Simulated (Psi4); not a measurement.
# HF/STO-3G run of CHFGaN (SMILES N#[C][GaH][F])

What is the energy change on altering one bond length of CHFGaN at HF/STO-3G? 

The results are computed with Psi4 1.11.

## Step 1: Starting point

CHFGaN: 5 atoms, total charge 0, spin state singlet. As SMILES, `N#[C][GaH][F]`. The coordinates come from a PBE0-D4/def2-TZVP relaxation.

Bond lengths: N1–C2 1.152 Å, C2–Ga3 1.931 Å, Ga3–F4 1.741 Å, Ga3–H5 1.539 Å. Angles: N1–C2–Ga3 177.5°, C2–Ga3–F4 112.3°, C2–Ga3–H5 127.5°, F4–Ga3–H5 120.2°.

## Step 2: Energy and forces at HF/STO-3G

chfgan.xyz

```xyz
5
CHFGaN
N      1.214000    -1.657200     1.266000
C      0.641000    -0.864700     0.656300
Ga    -0.259700     0.519000    -0.345500
F     -1.724700    -0.053500    -1.092600
H      0.179200     1.982700    -0.525600
```

run_ase.py

```python
import numpy as np
from ase.calculators.psi4 import Psi4
from ase.io import read

mol = read('chfgan.xyz')
calc = Psi4(atoms=mol, method='hf', basis='STO-3G', memory='2200MB', num_threads=1, charge=0, multiplicity=1, label='chfgan')
calc.psi4.set_options({'puream': True, 'e_convergence': 1e-09, 'd_convergence': 1e-08, 'scf_type': 'pk'})
mol.calc = calc

forces = mol.get_forces()
print(f'energy: {mol.get_potential_energy():.6f} eV')
print('forces / eV A^-1')
print(np.round(forces, 5))
```

Command:

```sh
$ python run_ase.py
```

chfgan.dat:

```text
[...]
  Running in c1 symmetry.
[...]
  Nuclear repulsion =  224.030503645129642
[...]
  Multiplicity = 1
[...]
  Nalpha       = 27
  Nbeta        = 27
[...]
    Number of basis functions: 34
[...]
   @RHF iter   1: -2090.19424571900254   -3.79463e+00   2.10497e-02 ADIIS/DIIS
[...]
   @RHF iter  18: -2090.64309767483428   -4.54747e-13   6.24420e-09 DIIS
[...]
    Orbital Energies [Eh]
    ---------------------
    Doubly Occupied:
       1A   -374.653965     2A    -46.723621     3A    -41.945396
       4A    -41.940501     5A    -41.939655     6A    -25.858375
       7A    -15.330868     8A    -10.989560     9A     -5.822914
      10A     -3.971684    11A     -3.965927    12A     -3.965252
      13A     -1.427568    14A     -1.142035    15A     -0.641026
      16A     -0.525167    17A     -0.476104    18A     -0.451280
      19A     -0.446541    20A     -0.431351    21A     -0.412934
      22A     -0.412725    23A     -0.377928    24A     -0.367887
      25A     -0.350827    26A     -0.335202    27A     -0.323430
[...]
  @RHF Final Energy: -2090.64309767483428
   => Energetics <=
    Nuclear Repulsion Energy =            224.0305036451296417
    One-Electron Energy =               -3378.8877539543250350
    Two-Electron Energy =                1064.2141526343611986
    Total Energy =                      -2090.6430976748342800
[...]
 Multipole Moments:
 ------------------------------------------------------------------------------------
     Multipole            Electronic (a.u.)      Nuclear  (a.u.)        Total (a.u.)
 ------------------------------------------------------------------------------------
 L = 1.  Multiply by 2.5417464519 to convert [e a0] to [Debye]
 Dipole X            :         -2.3455316            2.0203330           -0.3251986
 Dipole Y            :          2.3299684           -1.3013557            1.0286127
 Dipole Z            :         -2.2105140            1.6835789           -0.5269351
 Magnitude           :                                                    1.2006077
[...]
  -Total Gradient:
     Atom            X                  Y                   Z
    ------   -----------------  -----------------  -----------------
       1       -0.007628245184     0.012082855292    -0.008600180318
       2        0.038947077652    -0.056425501129     0.042258206154
       3        0.009488256074     0.010895659958     0.002593033064
       4       -0.059825392607    -0.022654930756    -0.030735502917
       5        0.019018304065     0.056101916591    -0.005515555996
[...]
```

Standard output:

```text
energy: -56889.296370 eV
forces / eV A^-1
[[ 0.39226 -0.62133  0.44224]
 [-2.00274  2.90152 -2.173  ]
 [-0.48791 -0.56028 -0.13334]
 [ 3.07635  1.16496  1.58048]
 [-0.97796 -2.88488  0.28362]]
```

Wall time 1.7 s (1 thread of Intel Xeon 6975P-C (Granite Rapids), shared host); peak memory 0.24 GiB.

## Step 3: The distorted shape at the same level

chfgan.dat

```
memory 2200 mb

molecule {
  0 1
  N      1.148155    -1.876790     1.293019
  C      0.575155    -1.084290     0.683319
  Ga    -0.325545     0.299410    -0.318481
  F     -1.790545    -0.273090    -1.065581
  H      0.179200     1.982700    -0.525600
  symmetry c1
}

set {
  basis STO-3G
  puream true
  e_convergence 1e-09
  d_convergence 1e-08
  scf_type pk
}

e_tot, wfn = gradient('hf', return_wfn=True)
oeprop(wfn, 'MULLIKEN_CHARGES', 'LOWDIN_CHARGES', 'DIPOLE')
print_variables()
```

Command:

```sh
$ psi4 -i chfgan.dat -o chfgan.out -n 1
```

chfgan.out (excerpt; [...] marks lines left out):

```text
[...]
  Running in c1 symmetry.
[...]
  Nuclear repulsion =  222.430219539516770
[...]
  Multiplicity = 1
[...]
  Nalpha       = 27
  Nbeta        = 27
[...]
    Number of basis functions: 34
[...]
   @RHF iter   1: -2090.14822019431176   -3.85784e+00   2.11734e-02 ADIIS/DIIS
[...]
   @RHF iter  17: -2090.61123765981483   -4.54747e-13   5.13589e-09 DIIS
[...]
  @RHF Final Energy: -2090.61123765981483
   => Energetics <=
    Nuclear Repulsion Energy =            222.4302195395167701
    One-Electron Energy =               -3376.3323147335167960
    Two-Electron Energy =                1063.2908575341853066
    Total Energy =                      -2090.6112376598148330
[...]
  -Total Gradient:
     Atom            X                  Y                   Z
    ------   -----------------  -----------------  -----------------
       1       -0.007146236261     0.012421271660    -0.008401330750
       2        0.037462054831    -0.062127838408     0.043101958534
       3        0.007961248182    -0.004114080116     0.006319538904
       4       -0.063521114808    -0.026938463781    -0.031732665136
       5        0.025244048061     0.080759110685    -0.009287501529
[...]
 Multipole Moments:
 ------------------------------------------------------------------------------------
     Multipole            Electronic (a.u.)      Nuclear  (a.u.)        Total (a.u.)
 ------------------------------------------------------------------------------------
 L = 1.  Multiply by 2.5417464519 to convert [e a0] to [Debye]
 Dipole X            :         -2.3952796            2.0858440           -0.3094356
 Dipole Y            :          2.1391133           -1.0828798            1.0562335
 Dipole Z            :         -2.1823025            1.6566970           -0.5256055
 Magnitude           :                                                    1.2196888
[...]
  Mulliken Charges: (a.u.)
   Center  Symbol    Alpha    Beta     Spin     Total
       1     N     3.60387  3.60387  0.00000 -0.20774
       2     C     3.06734  3.06734  0.00000 -0.13468
       3    GA    15.15820 15.15820  0.00000  0.68359
       4     F     4.63867  4.63867  0.00000 -0.27735
       5     H     0.53192  0.53192  0.00000 -0.06383
   Total alpha = 27.00000, Total beta = 27.00000, Total charge = -0.00000
  Lowdin Charges: (a.u.)
   Center  Symbol    Alpha    Beta     Spin     Total
       1     N     3.56279  3.56279  0.00000 -0.12557
[...]
```

Wall time 1.8 s (1 thread of Intel Xeon 6975P-C (Granite Rapids), shared host); peak memory 0.2 GiB.

## Step 4: Summary of results

At HF/STO-3G:

| quantity | value |
| --- | --- |
| first shape: total energy | -2090.64310 Eh |
| first shape: dipole moment | 3.05 D |
| first shape: HOMO energy | -8.80 eV |
| first shape: LUMO energy | 3.84 eV |
| first shape: HOMO–LUMO gap | 12.64 eV |
| first shape: largest force on an atom | 4.141 eV/Å |
| distorted shape: total energy | -2090.61124 Eh |
| distorted shape: dipole moment | 3.10 D |
| distorted shape: HOMO energy | -8.42 eV |
| distorted shape: LUMO energy | 3.95 eV |
| distorted shape: HOMO–LUMO gap | 12.37 eV |
| distorted shape: largest force on an atom | 4.377 eV/Å |
| energy change with the Ga3–H5 bond stretched from 1.539 to 1.770 Å | 0.867 eV |

With the Ga3–H5 bond stretched from 1.539 to 1.770 Å the energy rises by 0.87 eV (83.6 kJ/mol). The first shape isn't relaxed at this level, so the change isn't measured from a minimum. The minimal basis adds a large error of its own. The largest force (first shape) is 4.14 eV/Å: the shape isn't a stationary point for this species at this level.
